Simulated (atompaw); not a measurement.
# W: generating and testing a PAW (atompaw) potential

Task: generate the file, and judge it by its logarithmic derivatives, its ghosts and its cutoff.

The numbers are computed with atompaw 4.2.0.5 (PBE, scalar-relativistic, spin-unpolarised reference atom).

### Step 1. Starting point

The settings as typed:

```
element                 : tungsten (W, Z = 74)
type                    : PAW
frozen core             : [Kr] 4d10 4f14
valence charge          : 14
reference configuration : 5s2 5p6 5d5 6s1 6p0
partial waves           : 5s (bound): rc 1.40 bohr; 6s (bound): rc 1.75 bohr; 5p (bound): rc 1.85 bohr; 6p (bound, empty): rc 2.00 bohr; 5d (bound): rc 2.00 bohr; 5d channel at 1.4 Ry: rc 2.00 bohr; 5f channel at 0.05 Ry: rc 2.00 bohr; 5f channel at 2.6 Ry: rc 1.95 bohr
local potential         : troulliermartins scheme with l = 4 at -0.5 Ry, radius 1.70 bohr
core correction         : smooth core density matched at 1.60 bohr
augmentation charge     : besselshape compensation charge, radius 1.60 bohr; PAW radius 2.00 bohr; waves and projectors: custom polynom vanderbiltortho
```

### Step 2. Generating the potential

Input file W.input:

```
W 74
GGA-PBE scalarrelativistic loggrid 2001 logderivrange -8 5 326
6 6 5 4 0 0
6 0 1
6 1 0
5 2 5
0 0 0
c
c
c
c
v
v
c
c
c
v
v
c
c
v
c
3
2.00 1.60 1.70 1.60
n
n
y
1.4
n
y
0.05
y
2.6
n
custom polynom vanderbiltortho besselshape
4 -0.5 troulliermartins
1.40
1.75
1.85
2.00
2.00
2.00
2.00
1.95
PWSCFOUT
UPFDX 0.0125d0 UPFXMIN -7.d0 UPFZMESH 74.d0
END
```

Launch:

```console
$ atompaw < W.input > W.log
```

What the program wrote to the file W (summary file):

```text
 Completed calculations for W (AE)

 Exchange-correlation type: GGA, Perdew-Burke-Ernzerhof

 Radial integration grid is logarithmic 
 r0 =   9.2376146E-05 h =   6.8358348E-03   n =      2001 rmax =   8.0000000E+01

 Scalar relativistic calculation

 AEatom converged in  35 iterations
   nz     =  74.00
   delta  =       1.044819558086E-15

 All Electron Orbital energies:         
  n  l      occupancy      energy
  1  0      2.0000000E+00 -5.1078945E+03
  2  0      2.0000000E+00 -8.8147940E+02
  3  0      2.0000000E+00 -2.0290052E+02
  4  0      2.0000000E+00 -4.1744212E+01
  5  0      2.0000000E+00 -5.6696454E+00
  6  0      1.0000000E+00 -3.7818770E-01
  2  1      6.0000000E+00 -7.7079195E+02
  3  1      6.0000000E+00 -1.7012759E+02
  4  1      6.0000000E+00 -3.0996078E+01
  5  1      6.0000000E+00 -3.0433706E+00
  6  1      0.0000000E+00 -8.3888730E-02
  3  2      1.0000000E+01 -1.3246019E+02
  4  2      1.0000000E+01 -1.7379577E+01
  5  2      5.0000000E+00 -2.4383783E-01
  4  3      1.4000000E+01 -2.2960474E+00

 Total energy
   Total                    :   -32284.91439849303788

 ---
 Completed calculations for W (SC)

 Exchange-correlation type: GGA, Perdew-Burke-Ernzerhof

 Radial integration grid is logarithmic 
 r0 =   9.2376146E-05 h =   6.8358348E-03   n =      2001 rmax =   8.0000000E+01

 Scalar relativistic calculation

 SCatom converged in   4 iterations
   nz     =  74.00
   delta  =       7.025347326890E-16

 Valence Electron Orbital energies:         
  n  l      occupancy      energy
   5  0      2.0000000E+00 -5.6696454E+00
   6  0      1.0000000E+00 -3.7818770E-01
   5  1      6.0000000E+00 -3.0433706E+00
   6  1      0.0000000E+00 -8.3888730E-02
   5  2      5.0000000E+00 -2.4383783E-01

 Total energy
   Total                    :   -32284.91439848612572
   Valence                  :     -759.31499742344954

 PAW parameters: 
       lmax =            3
         rc =    2.0086580325401306     
        irc =         1462
   rc_shape =    1.6029932585093722     
    rc_vloc =    1.7047161562910729     
    rc_core =    1.6029932585093722     
   Vloc: Norm-conserving Troullier-Martins with l= 4;e=  -5.0000E-01
   Projector type: polynomial pseudization + Vanderbilt ortho.
   Bessel compensation charge shape zeroed at   1.6030E+00

 Number of basis functions     8
 No.   n  nodes  l      Energy         Cp coeff         Occ
  1    5    4    0   -0.5669645E+01  0.2889297E+01  0.2000000E+01
  2    6    5    0   -0.3781877E+00  0.2455868E+02  0.1000000E+01
  3    5    3    1   -0.3043371E+01  0.2097967E+01  0.6000000E+01
  4    6    4    1   -0.8388873E-01  0.8220620E+02  0.0000000E+00
  5    5    2    2   -0.2438378E+00  0.3504385E+02  0.5000000E+01
  6  999    3    2    0.1400000E+01  0.3528939E+00  0.0000000E+00
  7  999    1    3    0.5000000E-01  0.6903264E+02  0.0000000E+00
  8  999    2    3    0.2600000E+01  0.2950242E+02  0.0000000E+00

 Eigenvalues of overlap operator (in the basis of projectors):
    1        5.47512656E-02
    2        3.62967963E-01
    3        1.03192581E+00
    4        3.02993571E+00
    5        6.88094807E+01
    6        3.96435087E+02
    7        1.14111456E+03
    8        1.49029563E+04

 Orbital leakage outside PAW augmentation regions
   orb  is_core?  %out_of_sphere
   1 0    T           0.00
   2 0    T           0.00
   3 0    T          -0.00
   4 0    T           0.00
   5 0    F           1.50
   6 0    F          88.75
   2 1    T          -0.00
   3 1    T           0.00
   4 1    T           0.00
   5 1    F           6.04
   6 1    F          97.59
   3 2    T           0.00
   4 2    T           0.00
   5 2    F          47.45
   4 3    T           0.27

 Summary of PAW energies
   Total valence energy     :   -759.31499394619493
   Smooth energy            :     77.77892645397139
   One center               :   -837.09392040016633
   Smooth kinetic           :     40.71318078668603
   Vloc energy              :     -8.00271381640647
   Smooth exch-corr         :    -18.97820931846945
   One-center xc            :   -626.57174237155186
```

Run time: 6.5 s. Hardware: 1 thread of AMD EPYC 9R45, shared host.

Partial waves on a coarse radial grid (AE all-electron, PS pseudo):

```csv
r (bohr),6s AE,6s PS,6p AE,6p PS
0.077,0.0337,-0.0695,0.0036,-0.0020
0.154,-0.1230,-0.1364,-0.0710,-0.0078
0.231,0.0141,-0.1984,0.0030,-0.0171
0.308,0.1555,-0.2532,0.0840,-0.0293
0.385,0.1694,-0.2988,0.1055,-0.0439
0.462,0.0858,-0.3336,0.0747,-0.0598
0.538,-0.0324,-0.3562,0.0183,-0.0760
0.615,-0.1447,-0.3663,-0.0440,-0.0918
0.692,-0.2277,-0.3634,-0.0988,-0.1061
0.769,-0.2749,-0.3475,-0.1405,-0.1179
0.846,-0.2880,-0.3194,-0.1673,-0.1263
0.923,-0.2725,-0.2801,-0.1801,-0.1307
1.000,-0.2350,-0.2312,-0.1805,-0.1304
1.077,-0.1818,-0.1742,-0.1708,-0.1252
1.154,-0.1185,-0.1113,-0.1531,-0.1150
1.231,-0.0497,-0.0444,-0.1294,-0.0998
1.308,0.0211,0.0243,-0.1015,-0.0801
1.385,0.0913,0.0928,-0.0707,-0.0564
1.462,0.1589,0.1595,-0.0382,-0.0295
1.538,0.2219,0.2221,-0.0053,-0.0005
1.615,0.2812,0.2812,0.0281,0.0304
1.692,0.3353,0.3353,0.0611,0.0620
1.769,0.3841,0.3841,0.0933,0.0936
1.846,0.4275,0.4275,0.1244,0.1244
1.923,0.4658,0.4658,0.1542,0.1542
2.000,0.4990,0.4990,0.1825,0.1825
```

### Step 3. Logarithmic derivatives

Taken from the files of the generation run. The phase is arctan(r·u′/u) with u = r·R, unwrapped, with energies in Ry. A pole is an energy at which the radial function vanishes at the test radius. The pseudo phase is shifted by a multiple of π to meet the all-electron one at the reference energy. Levels narrower than the energy grid can be missing from the poles. The last column is the largest difference on the grid between −1 and +1 Ry.

| channel | radius (bohr) | reference (Ry) | poles AE | poles PS | window around the reference with phases within 0.05 rad (Ry) | largest difference near zero (rad) |
| --- | --- | --- | --- | --- | --- | --- |
| s | 2.01 | -0.38 | -5.40 | -5.40 | the whole range | 0.001 |
| p | 2.01 | -0.08 | -2.39 | -2.39 | below 2.8 | 0.000 |
| d | 2.01 | -0.24 | 1.76 | 1.76 | the whole range | 0.000 |
| f | 2.01 | 0.05 | -2.25 | -0.34 | above -0.3 | 3.135 |

Phases (rad) along the scan:

```csv
E (Ry),f AE,f PS,d AE,d PS
-8.00,1.407,1.411,1.388,1.387
-7.52,1.402,1.407,1.381,1.381
-7.04,1.397,1.403,1.374,1.374
-6.56,1.392,1.398,1.366,1.366
-6.08,1.386,1.393,1.357,1.357
-5.60,1.380,1.387,1.346,1.346
-5.12,1.373,1.381,1.333,1.333
-4.64,1.364,1.374,1.319,1.319
-4.16,1.354,1.366,1.300,1.300
-3.68,1.342,1.357,1.278,1.278
-3.20,1.325,1.347,1.248,1.248
-2.72,1.290,1.335,1.208,1.208
-2.24,-1.631,1.322,1.149,1.149
-1.76,-1.811,1.306,1.053,1.052
-1.28,-1.844,1.286,0.871,0.871
-0.80,-1.873,1.262,0.443,0.443
-0.32,-1.906,-1.881,-0.447,-0.447
0.16,-1.948,-1.948,-1.083,-1.083
0.64,-2.003,-2.003,-1.343,-1.343
1.12,-2.084,-2.082,-1.472,-1.472
1.60,-2.210,-2.208,-1.550,-1.550
2.08,-2.429,-2.427,-1.607,-1.607
2.56,-2.836,-2.836,-1.652,-1.652
3.04,-3.459,-3.456,-1.692,-1.692
3.52,-3.978,-3.968,-1.732,-1.732
4.00,-4.266,-4.252,-1.775,-1.775
4.48,-4.426,-4.409,-1.825,-1.825
4.96,-4.526,-4.505,-1.888,-1.889
```

### Step 4. Plane-wave convergence, by spherical Bessel functions

This step uses the generator's waves and projectors in a separate script. Basis: spherical Bessel functions vanishing at 20 bohr, q² up to the cutoff; potential fixed at the reference.

All-electron valence levels (Ry): 5s -5.6696, 6s -0.3782, 5p -3.0434, 6p -0.0839, 5d -0.2438. The lowest levels of each channel (Ry) by cutoff; the last column sums, over occupied levels, occupation times the distance from the level at 400 Ry. A positive value at high cutoff is not a bound level.

```
cutoff (Ry)     s #1     s #2     p #1     p #2     d #1     f #1  Σ f·Δε (mRy)
          8  -5.4609  -0.3451  -2.1741  -0.0553  -0.0461   0.1064        6655.0
         12  -5.6410  -0.3732  -2.8487  -0.0789  -0.1738   0.1064        1580.7
         15  -5.6615  -0.3768  -3.0070  -0.0832  -0.2149   0.1064         380.7
         21  -5.6671  -0.3780  -3.0412  -0.0838  -0.2427   0.1064          24.1
         30  -5.6685  -0.3781  -3.0423  -0.0838  -0.2433   0.1064          11.3
         35  -5.6693  -0.3782  -3.0430  -0.0838  -0.2436   0.0685           4.5
         40  -5.6695  -0.3782  -3.0432  -0.0838  -0.2438  -0.1233           1.6
         45  -5.6695  -0.3782  -3.0433  -0.0838  -0.2438  -0.2674           0.9
         55  -5.6696  -0.3782  -3.0433  -0.0838  -0.2438  -0.3296           0.7
        400  -5.6696  -0.3782  -3.0434  -0.0838  -0.2438  -0.3402           0.0
```

The sum stays within 10 mRy from 35 Ry and within 1 mRy from 45 Ry. The sum leaves out empty levels, which can need more. Ghost test: ghost state, bound below the all-electron valence or empty levels of the same l: f at -4.6 eV.

### Step 5. What came out

```
                                                quantity                                      value
               cutoffs for 10 and 1 mRy, occupied levels                            35 Ry and 45 Ry
                                            bound ghosts                              f at -4.63 eV
largest phase difference near zero energy, channels read                                  3.135 rad
         lowest eigenvalue of the overlap (Bessel basis)                                  0.325 (s)
        share of valence orbitals outside the PAW sphere  5s 2 %, 6s 89 %, 5p 6 %, 6p 98 %, 5d 47 %
                                                UPF file                                    written
```

In words: It has a bound ghost (f), a state that the atom doesn't have, and that rules the file out. The potential is soft on the atom: the looser tolerance needs 35 Ry. Of the channels read, f scatters worst near zero energy, by up to 3.13 rad (at the energies tabulated). A step near π is an extra or missing state, not a misfit of shape. The pseudo curves have a pole with no partner nearby in the atom's: f at -0.34 Ry. These are tests on the free atom; a crystal test is still owed.
